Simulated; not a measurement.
# TaNH+ (singlet): trial inputs and their diagnosis

3 inputs are run for TaNH+ (singlet) as typed; the log has to tell whether the result can be used and what must change.

Program: an electronic-structure code, Gaussian basis. Level of theory: the settings change from run to run. These are calculated values, not measurements.

18 further runs of the same task are left out: 2 for a known fault of the program, 6 that didn't finish, 10 set aside as unsound or not needed. Runs told in other sessions of the task aren't counted.

## 1. The geometry

The geometry is a PBE0/def2-TZVP stationary point (not a proven minimum) of the parent state, kept for this charge and spin. No spin-orbit coupling is included. Elements past krypton take def2 core potentials.

3 atoms, charge 1, spin multiplicity 1.

Atoms are counted from 1 here; the program's logs count them from 0.

Bond lengths: Ta1–N2 1.709 Å, N2–H3 1.016 Å. Angles: Ta1–N2–H3 180.0°.

## 2. Input 1

File in.yaml:

```yaml
crystal:
  periodic: [false, false, false]
  atoms:
    - {symbol: Ta, position_ang: [0.000000, 0.000000, 1.477728]}
    - {symbol: N, position_ang: [0.000000, 0.000000, -0.230873]}
    - {symbol: H, position_ang: [0.000000, 0.000000, -1.246855]}
basis:
  gaussian: {orbitals: def2-mTZVP}
total_charge: 1
correlation: {method: sc_nevpt2, electrons: valence, active_space: {window: {electrons: 2, orbitals: 2}, states: [{multiplicity: 1, weights: [1, 1]}], root: 2}}
scf: {lower_state_search: light}
```

The run is started by

```bash
dft run in.yaml --threads 1 --pin off --events-out ev --progress --plain --max-ram 2393MiB
```

The program printed:

```text
Error: the active space averages no state 2, counted from zero
```

Run time: 0.03 s. Hardware: 1 thread of Arm Neoverse V1, shared host.

Diagnosis: The run was refused. The root asked for lies beyond the states averaged. Fix: average more states or name a lower root.

## 3. Input 2

File in.yaml:

```yaml
crystal:
  periodic: [false, false, false]
  atoms:
    - {symbol: Ta, position_ang: [0.000000, 0.000000, 1.477728]}
    - {symbol: N, position_ang: [0.000000, 0.000000, -0.230873]}
    - {symbol: H, position_ang: [0.000000, 0.000000, -1.246855]}
basis:
  gaussian: {orbitals: def2-SVP}
total_charge: 1
correlation: {method: sc_nevpt2, electrons: valence, active_space: {window: {electrons: 2, orbitals: 2}}}
accuracy: high
scf: {lower_state_search: light}
magnetization: {spin_polarized: true, initial_magnetization: 0}
```

The command is unchanged.

The program printed:

```text
Error: invalid value for `correlation.active_space`: it starts from restricted Hartree–Fock orbitals; set hamiltonian.xc: hf without magnetization.spin_polarized
```

Run time: 0.03 s. Hardware: 1 thread of Arm Neoverse V1, shared host.

**Diagnosis.** The run was refused. An active space is asked on unrestricted orbitals. To mend it, drop spin_polarized: true.

## 4. Input 3

File in.yaml:

```yaml
crystal:
  periodic: [false, false, false]
  atoms:
    - {symbol: Ta, position_ang: [0.000000, 0.000000, 1.477728]}
    - {symbol: N, position_ang: [0.000000, 0.000000, -0.230873]}
    - {symbol: H, position_ang: [0.000000, 0.000000, -1.246855]}
basis:
  gaussian: {orbitals: def2-SVP}
total_charge: 1
correlation: {method: sc_nevpt2, electrons: outside_noble_gas, active_space: {window: {electrons: 2, orbitals: 2}, states: [{multiplicity: 1, weights: [1, 1]}], root: 5}}
accuracy: high
scf: {lower_state_search: off}
```

The command is unchanged.

The program printed:

```text
Error: the active space averages no state 5, counted from zero
```

Wall time 0.03 s (1 thread of Arm Neoverse V1, shared host).

What is wrong: The run was refused. The root asked for lies beyond the states averaged. Cure: average more states or name a lower root.

## 5. Summary

```tsv
input	level	ended	cause	time
1	NEVPT2(2,2)/def2-mTZVP	refused	the root asked for lies beyond the states averaged	0.03 s
2	NEVPT2(2,2)/def2-SVP	refused	an active space is asked on unrestricted orbitals	0.03 s
3	NEVPT2(2,2)/def2-SVP	refused	the root asked for lies beyond the states averaged	0.03 s
```

3 refused.
